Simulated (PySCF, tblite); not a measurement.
**C₄H₁₀BN₂P: geometry, infrared bands and NMR shifts**

Wanted: the infrared bands and NMR shifts of C₄H₁₀BN₂P (`C=C(CC#N)[B@H-]([NH3+])P`), by calculation.

The runs use tblite 0.8.0 and PySCF 2.14.0, with density-fitted response routines of our own; the level of theory stands in each step. All values are computed, except where a source is named. Atoms count from 0, in the outputs and in this text.

### Step 1. Starting geometry

18 atoms, charge 0, multiplicity 1; geometry from: force field or distance geometry start.

Bonds of the start (Å): C0–C1 1.36, C1–C2 1.49, C2–C3 1.45, C3–N4 1.16, C1–B5 1.56, B5–N6 1.53, B5–P7 1.91, C0–H8 1.08, C0–H9 1.09, C2–H10 1.10, C2–H11 1.12, B5–H12 1.21, N6–H13 1.05, N6–H14 1.05, N6–H15 1.05, P7–H16 1.44, P7–H17 1.46.

### Step 2. Relaxing the molecule with GFN2-xTB

Job settings and geometry (Å):

```
{"job": {"kind": "relax", "xc": "GFN2-xTB", "basis": "xTB"}, "charge": 0, "multiplicity": 1}
C      0.671300    -1.911100    -0.079500
C      0.606400    -0.560500    -0.222700
C      1.822600     0.228600    -0.567700
C      2.110500     1.203800     0.459500
N      2.350200     1.946200     1.311700
B     -0.746800     0.178800     0.009000
N     -1.859500    -0.630600    -0.651700
P     -0.794300     1.952000    -0.700700
H     -0.201300    -2.495800     0.182300
H      1.648100    -2.358200    -0.249100
H      1.666700     0.685000    -1.555400
H      2.650100    -0.521600    -0.646500
H     -0.972900     0.262100     1.193800
H     -2.014300    -1.473700    -0.042400
H     -1.568000    -0.916400    -1.615800
H     -2.735100    -0.065400    -0.729700
H     -0.485700     2.024400    -2.105900
H     -2.156800     2.458900    -0.530500
```

Started as:

```bash
OMP_NUM_THREADS=1 python probes_run.py task.json out
```

One launch serves the whole session: the jobs run in the order shown.

The program printed:

```text
step      E/eV     max force
  0    -629.57904    2.692
  1    -629.82688    4.699
  2    -629.92437    4.474
  3    -630.16049    1.717
  4    -630.29471    1.136
  5    -630.39113    0.919
  6    -630.41858    0.418
  7    -630.43507    0.390
  8    -630.45126    0.430
  9    -630.45750    0.232
 10    -630.46227    0.220
 11    -630.46745    0.241
 12    -630.47426    0.317
 13    -630.48060    0.262
 14    -630.48554    0.195
 15    -630.48990    0.179
 16    -630.49487    0.261
 17    -630.50057    0.242
 18    -630.50614    0.199
 19    -630.51075    0.167
 20    -630.51472    0.150
 21    -630.51827    0.166
 22    -630.52157    0.202
 23    -630.52451    0.177
 24    -630.52664    0.095
 25    -630.52789    0.083
 26    -630.52868    0.089
 27    -630.52944    0.081
 28    -630.53026    0.080
 29    -630.53113    0.094
 30    -630.53199    0.111
 31    -630.53283    0.093
 32    -630.53355    0.066
 33    -630.53414    0.058
 34    -630.53473    0.066
 35    -630.53548    0.078
 36    -630.53647    0.089
 37    -630.53771    0.110
 38    -630.53923    0.116
 39    -630.54123    0.127
 40    -630.54406    0.175
 41    -630.54765    0.189
 42    -630.55124    0.147
 43    -630.55389    0.124
 44    -630.55558    0.108
 45    -630.55737    0.101
 46    -630.55993    0.108
 47    -630.56262    0.171
 48    -630.56434    0.152
 49    -630.56675    0.144
 50    -630.56906    0.089
 51    -630.57218    0.123
 52    -630.57566    0.207
 53    -630.57784    0.181
 54    -630.57952    0.126
 55    -630.58126    0.121
 56    -630.58327    0.180
 57    -630.58471    0.150
 58    -630.58660    0.118
 59    -630.58795    0.082
 60    -630.58972    0.072
 61    -630.59082    0.094
 62    -630.59209    0.105
 63    -630.59343    0.125
 64    -630.59485    0.082
 65    -630.59638    0.229
 66    -630.59844    0.154
 67    -630.60193    0.126
 68    -630.60651    0.171
 69    -630.61184    0.288
 70    -630.61837    0.228
 71    -630.62324    0.347
 72    -630.62813    0.231
 73    -630.63229    0.183
 74    -630.63732    0.183
 75    -630.64213    0.160
 76    -630.64501    0.281
 77    -630.64685    0.217
 78    -630.65128    0.139
 79    -630.65335    0.120
 80    -630.65542    0.153
 81    -630.65717    0.102
 82    -630.65831    0.211
 83    -630.65942    0.094
 84    -630.66091    0.102
 85    -630.66240    0.084
 86    -630.66347    0.057
 87    -630.66396    0.045
 88    -630.66445    0.068
 89    -630.66488    0.041
 90    -630.66520    0.058
 91    -630.66543    0.050
 92    -630.66573    0.062
 93    -630.66621    0.083
 94    -630.66678    0.083
 95    -630.66732    0.055
 96    -630.66772    0.040
 97    -630.66802    0.051
 98    -630.66827    0.040
 99    -630.66845    0.037
100    -630.66860    0.028
101    -630.66877    0.046
102    -630.66901    0.050
103    -630.66925    0.037
104    -630.66947    0.031
105    -630.66965    0.044
106    -630.66984    0.050
107    -630.67006    0.058
108    -630.67026    0.046
109    -630.67040    0.032
110    -630.67051    0.024
111    -630.67062    0.029
112    -630.67073    0.022
113    -630.67081    0.018
114    -630.67086    0.014
115    -630.67090    0.012
116    -630.67094    0.015
117    -630.67099    0.018
118    -630.67104    0.016
119    -630.67108    0.015
120    -630.67113    0.014
121    -630.67117    0.017
122    -630.67121    0.017
123    -630.67125    0.018
124    -630.67128    0.015
125    -630.67132    0.013
126    -630.67136    0.015
127    -630.67139    0.016
128    -630.67142    0.017
129    -630.67146    0.014
130    -630.67150    0.013
131    -630.67155    0.016
132    -630.67159    0.016
133    -630.67163    0.015
134    -630.67165    0.011
135    -630.67166    0.009
```

Along the way: (not every step is listed)

| step | energy from step 0 (eV) | largest force (eV/Å) |
| --- | --- | --- |
| 0 | 0.0000 | 2.6922 |
| 1 | -0.2478 | 4.6995 |
| 2 | -0.3453 | 4.4740 |
| 3 | -0.5815 | 1.7175 |
| 4 | -0.7157 | 1.1357 |
| 5 | -0.8121 | 0.9190 |
| 6 | -0.8395 | 0.4176 |
| 7 | -0.8560 | 0.3897 |
| 8 | -0.8722 | 0.4295 |
| 20 | -0.9357 | 0.1502 |
| 32 | -0.9545 | 0.0662 |
| 44 | -0.9765 | 0.1078 |
| 56 | -1.0042 | 0.1800 |
| 68 | -1.0275 | 0.1712 |
| 80 | -1.0764 | 0.1533 |
| 92 | -1.0867 | 0.0617 |
| 104 | -1.0904 | 0.0306 |
| 116 | -1.0919 | 0.0153 |
| 128 | -1.0924 | 0.0175 |
| 130 | -1.0925 | 0.0134 |
| 131 | -1.0925 | 0.0155 |
| 132 | -1.0926 | 0.0158 |
| 133 | -1.0926 | 0.0150 |
| 134 | -1.0926 | 0.0114 |
| 135 | -1.0926 | 0.0095 |

Close pairs (by a distance rule), those that changed most:

| bond | before (Å) | after (Å) | change (Å) |
| --- | --- | --- | --- |
| B5–N6 | 1.526 | 1.629 | +0.103 |
| B5–P7 | 1.911 | 1.984 | +0.073 |
| P7–H17 | 1.464 | 1.394 | -0.069 |
| P7–H16 | 1.441 | 1.396 | -0.045 |
| C1–B5 | 1.559 | 1.597 | +0.038 |
| N6–H13 | 1.052 | 1.017 | -0.034 |
| C0–C1 | 1.360 | 1.328 | -0.032 |
| N6–H14 | 1.047 | 1.018 | -0.029 |

The end geometry stands in the next job.

### Step 3. Harmonic vibrations with GFN2-xTB

Job settings and geometry (Å):

```
{"job": {"kind": "ir", "xc": "GFN2-xTB", "basis": "xTB"}, "charge": 0, "multiplicity": 1}
C      0.716295    -1.661477    -0.691632
C      0.672570    -0.366406    -0.401141
C      1.982481     0.379155    -0.224406
C      2.212418     0.582999     1.180868
N      2.379254     0.706703     2.306030
B     -0.628375     0.540434    -0.213262
N     -1.930827    -0.426210    -0.061648
P     -0.915397     1.636825    -1.841661
H     -0.168941    -2.264249    -0.830923
H      1.645167    -2.199096    -0.812969
H      1.917393     1.356180    -0.712783
H      2.828845    -0.179091    -0.635597
H     -0.587332     1.232949     0.751886
H     -1.786949    -1.065822     0.716153
H     -2.042519    -0.952099    -0.926037
H     -2.758326     0.141960     0.100287
H     -1.299913     0.583901    -2.672958
H     -2.244603     1.959661    -1.571382
```

The program printed:

```text
mode    cm-1     km/mol
  1      30.5     11.04
  2      51.1      6.76
  3     112.8      4.84
  4     133.5      4.82
  5     145.0      0.36
  6     178.6     16.80
  7     234.6     10.17
  8     240.1     12.37
  9     343.9      3.57
 10     380.1      4.17
 11     418.7      1.94
 12     427.7      3.22
 13     537.7      1.99
 14     585.2      2.01
 15     670.3     28.46
 16     692.1      7.09
 17     701.9     15.77
 18     719.4     16.63
 19     772.3     38.34
 20     839.9     23.41
 21     860.0     11.26
 22     885.3     23.60
 23     922.5      3.46
 24     953.9      0.40
 25    1008.3     66.70
 26    1011.4     45.08
 27    1063.2     79.33
 28    1102.8      7.00
 29    1172.7     43.79
 30    1212.3      7.36
 31    1242.6    233.73
 32    1247.8     14.51
 33    1410.7      5.15
 34    1444.3      2.95
 35    1474.9     54.02
 36    1484.3     46.06
 37    1684.1     14.12
 38    2189.7    227.72
 39    2286.4    281.94
 40    2405.1    244.65
 41    2485.9    134.42
 42    2944.6     22.82
 43    2950.7     13.55
 44    3064.5     66.63
 45    3071.3     77.56
 46    3369.7      7.74
 47    3384.1     15.90
 48    3398.9     18.87
```

The strongest bands and the atoms that carry them (share of the mass-weighted mode):

| cm⁻¹ | km/mol | atoms |
| --- | --- | --- |
| 1008 | 66.7 | H12 30 %, C2 21 % |
| 1063 | 79.3 | H12 66 %, B5 13 % |
| 1243 | 233.7 | H14 29 %, H13 28 %, H15 28 %, N6 14 % |
| 2190 | 227.7 | H16 53 %, H17 44 % |
| 2286 | 281.9 | H17 53 %, H16 44 % |
| 2405 | 244.7 | C3 60 %, N4 39 % |
| 2486 | 134.4 | H12 93 % |
| 3071 | 77.6 | H9 72 %, H8 19 % |

### Step 4. NMR shieldings: PBE0/pcSseg-1

Settings changed since step 3:

```diff
@@ -1,2 +1,2 @@
-{"job": {"kind": "ir", "xc": "GFN2-xTB", "basis": "xTB"}, "charge": 0, "multiplicity": 1}
+{"job": {"kind": "nmr", "xc": "PBE0", "basis": "pcSseg-1"}, "charge": 0, "multiplicity": 1}
 C      0.716295    -1.661477    -0.691632
```

With the program's defaults for keys left out, this is: GIAO PBE0/pcSseg-1 NMR shielding, non-relativistic, gas phase.

The program printed:

```text
coarse grid: 15384 points
cycle   1  E = -633.4720430842  dE =  9.113e-01  |g| = 5.358e-01  |ddm| = 3.778e+00
cycle   2  E = -633.3792733488  dE =  9.277e-02  |g| = 8.741e-01  |ddm| = 1.395e+00
cycle   3  E = -633.5460607168  dE = -1.668e-01  |g| = 2.047e-01  |ddm| = 7.872e-01
cycle   4  E = -633.5553402169  dE = -9.280e-03  |g| = 5.694e-02  |ddm| = 2.236e-01
cycle   5  E = -633.5560285894  dE = -6.884e-04  |g| = 2.330e-02  |ddm| = 7.912e-02
cycle   6  E = -633.5561569517  dE = -1.284e-04  |g| = 5.433e-03  |ddm| = 2.283e-02
cycle   7  E = -633.5561641671  dE = -7.215e-06  |g| = 1.654e-03  |ddm| = 7.689e-03
final grid: 143672 points
cycle   8  E = -633.5986392384  dE = -5.318e-05  |g| = 9.021e-03  |ddm| = 4.067e-02
cycle   9  E = -633.5986311585  dE =  8.080e-06  |g| = 1.078e-02  |ddm| = 2.045e-02
cycle  10  E = -633.5986598846  dE = -2.873e-05  |g| = 9.128e-04  |ddm| = 1.182e-02
cycle  11  E = -633.5986600249  dE = -1.402e-07  |g| = 4.745e-04  |ddm| = 1.107e-03
cycle  12  E = -633.5986600648  dE = -3.995e-08  |g| = 1.858e-04  |ddm| = 4.176e-04
cycle  13  E = -633.5986600724  dE = -7.526e-09  |g| = 3.603e-05  |ddm| = 1.588e-04
cycle  14  E = -633.5986600727  dE = -3.131e-10  |g| = 7.751e-06  |ddm| = 4.819e-05
converged SCF energy = -633.5986600727

GIAO shielding tensors (ppm)
atom      isotropic    diamagn.    paramagn.     s11        s22        s33       span
  0 C       70.747     255.569    -184.822    -33.924     91.518    154.648    188.572
  1 C       19.891     261.282    -241.391   -114.295      5.053    168.916    283.211
  2 C      158.725     248.202     -89.477    144.258    155.062    176.854     32.596
  3 C       62.621     260.509    -197.888    -53.780    -50.876    292.520    346.300
  4 N      -28.044     340.508    -368.552   -196.936   -179.335    292.138    489.075
  5 B      118.339     189.909     -71.570    104.304    116.409    134.304     29.999
  6 N      205.059     319.329    -114.270    191.019    192.526    231.632     40.613
  7 P      534.303     967.240    -432.937    438.362    559.843    604.704    166.343
  8 H       27.156      34.765      -7.609     24.438     25.155     31.876      7.437
  9 H       26.281      31.923      -5.642     23.439     24.792     30.612      7.172
 10 H       28.319      28.673      -0.354     24.038     28.717     32.202      8.164
 11 H       28.892      28.632       0.260     24.884     27.882     33.909      9.025
 12 H       28.577      32.531      -3.954     25.719     28.523     31.488      5.769
 13 H       27.974      32.528      -4.553     21.444     23.925     38.555     17.111
 14 H       28.573      32.437      -3.864     24.765     25.257     35.698     10.933
 15 H       28.450      30.749      -2.299     22.813     25.260     37.277     14.465
 16 H       31.406      31.179       0.227     27.528     29.626     37.062      9.534
 17 H       30.706      31.064      -0.358     26.812     27.878     37.428     10.616
```

It took 59 s on 1 thread of Arm Neoverse N1, shared host; peak memory 0.86 GiB.

Shifts follow as δ = σ(reference) − σ, with reference shieldings (ppm) from runs at the same level and on the same kind of geometry: 1H TMS 31.72, 13C TMS 186.9, 15N NH3 267.7, 31P H3PO4 318.4, 11B BF3·OEt2 100.1. The references are single molecules in the gas phase, so shifts against H2O, NH3, PH3, H3PO4 or CFCl3 are not on the usual liquid scales and can be off by tens of ppm. Atoms listed in one row are averaged.

| atoms | environment | σ (ppm) | δ (ppm) | δ scaled to CDCl3 |
| --- | --- | --- | --- | --- |
| C1 | fully substituted alkene carbon | 19.9 | 167.0 | 161.1 |
| C3 | nitrile carbon | 62.6 | 124.3 | 119.4 |
| C0 | terminal =CH2 carbon | 70.7 | 116.2 | 111.5 |
| C2 | allylic sp3 CH2 | 158.7 | 28.2 | 25.6 |
| H9 | hydrogen on a terminal =CH2 carbon | 26.28 | 5.44 | 5.23 |
| H8 | hydrogen on a terminal =CH2 carbon | 27.16 | 4.56 | 4.41 |
| H10 | hydrogen on an allylic sp3 CH2 | 28.32 | 3.40 | 3.31 |
| H13, H14, H15 | hydrogen on a donor nitrogen of a Lewis adduct | 28.33 | 3.38 | – |
| H12 | hydrogen on a boron bonded to C, N, P | 28.58 | 3.14 | – |
| H11 | hydrogen on an allylic sp3 CH2 | 28.89 | 2.83 | 2.77 |
| H16, H17 | hydrogen on a phosphorus bonded to B | 31.06 | 0.66 | – |
| N4 | nitrile nitrogen | -28.0 | 295.8 | – |
| N6 | donor nitrogen of a Lewis adduct | 205.1 | 62.7 | – |
| B5 | boron bonded to C, N, P, H | 118.3 | -18.3 | – |
| P7 | phosphorus bonded to B, 2 H | 534.3 | -215.9 | – |

The scaled column applies a straight-line fit of computed shieldings to shifts measured in CDCl3 (root-mean-square error 0.16 ppm for H, 1.9 ppm for C).

Charges from the same density, by scheme (e):

| atoms | Mulliken | IAO | Hirshfeld | ESP fit |
| --- | --- | --- | --- | --- |
| C0 | -0.13 | -0.35 | -0.13 | -0.64 |
| C1 | -0.45 | -0.06 | -0.06 | 0.02 |
| C2 | -0.12 | -0.29 | -0.04 | 0.03 |
| C3 | 0.06 | 0.15 | 0.09 | 0.27 |
| N4 | -0.27 | -0.27 | -0.25 | -0.48 |
| B5 | 0.00 | -0.22 | -0.02 | 0.47 |
| N6 | -0.33 | -0.42 | -0.08 | -0.87 |
| P7 | -0.07 | 0.02 | -0.04 | -0.48 |

Mayer bond orders: C0–C1 1.95, C1–C2 1.04, C2–C3 1.00, C3–N4 3.06, C1–B5 0.86, B5–N6 0.61, B5–P7 1.03.

### Step 5. Summary of results

| quantity | value |
| --- | --- |
| strongest single infrared mode (GFN2-xTB) | 2286 cm⁻¹, 282 km/mol |
| zero-point energy (GFN2-xTB) | 85.7 kcal/mol |
| 13C shifts against TMS (PBE0/pcSseg-1) | 167.0, 124.3, 116.2, 28.2 ppm |
| 1H shifts against TMS (PBE0/pcSseg-1, means over atoms taken as alike) | 5.44, 4.56, 3.40, 3.38, 3.14, 2.83, 0.66 ppm |
| 15N shifts against NH3 (PBE0/pcSseg-1) | 295.8, 62.7 ppm |
| 11B shifts against BF3·OEt2 (PBE0/pcSseg-1) | -18.3 ppm |
| 31P shifts against H3PO4 (PBE0/pcSseg-1) | -215.9 ppm |

In words: Over 135 steps the energy fell by 1.093 eV; of the close pairs, B5–N6 changed most, 1.526 to 1.629 Å. All 48 modes are real, so the xTB geometry is a minimum. The strongest single mode, at 2286 cm⁻¹, moves mainly H17 and H16. GFN2-xTB is a fitted tight-binding method: band positions and strengths are rough. Its intensities can rank the bands wrongly. At PBE0/pcSseg-1: The widest tensor belongs to N4: span 489 ppm, with a paramagnetic part of -369 ppm.
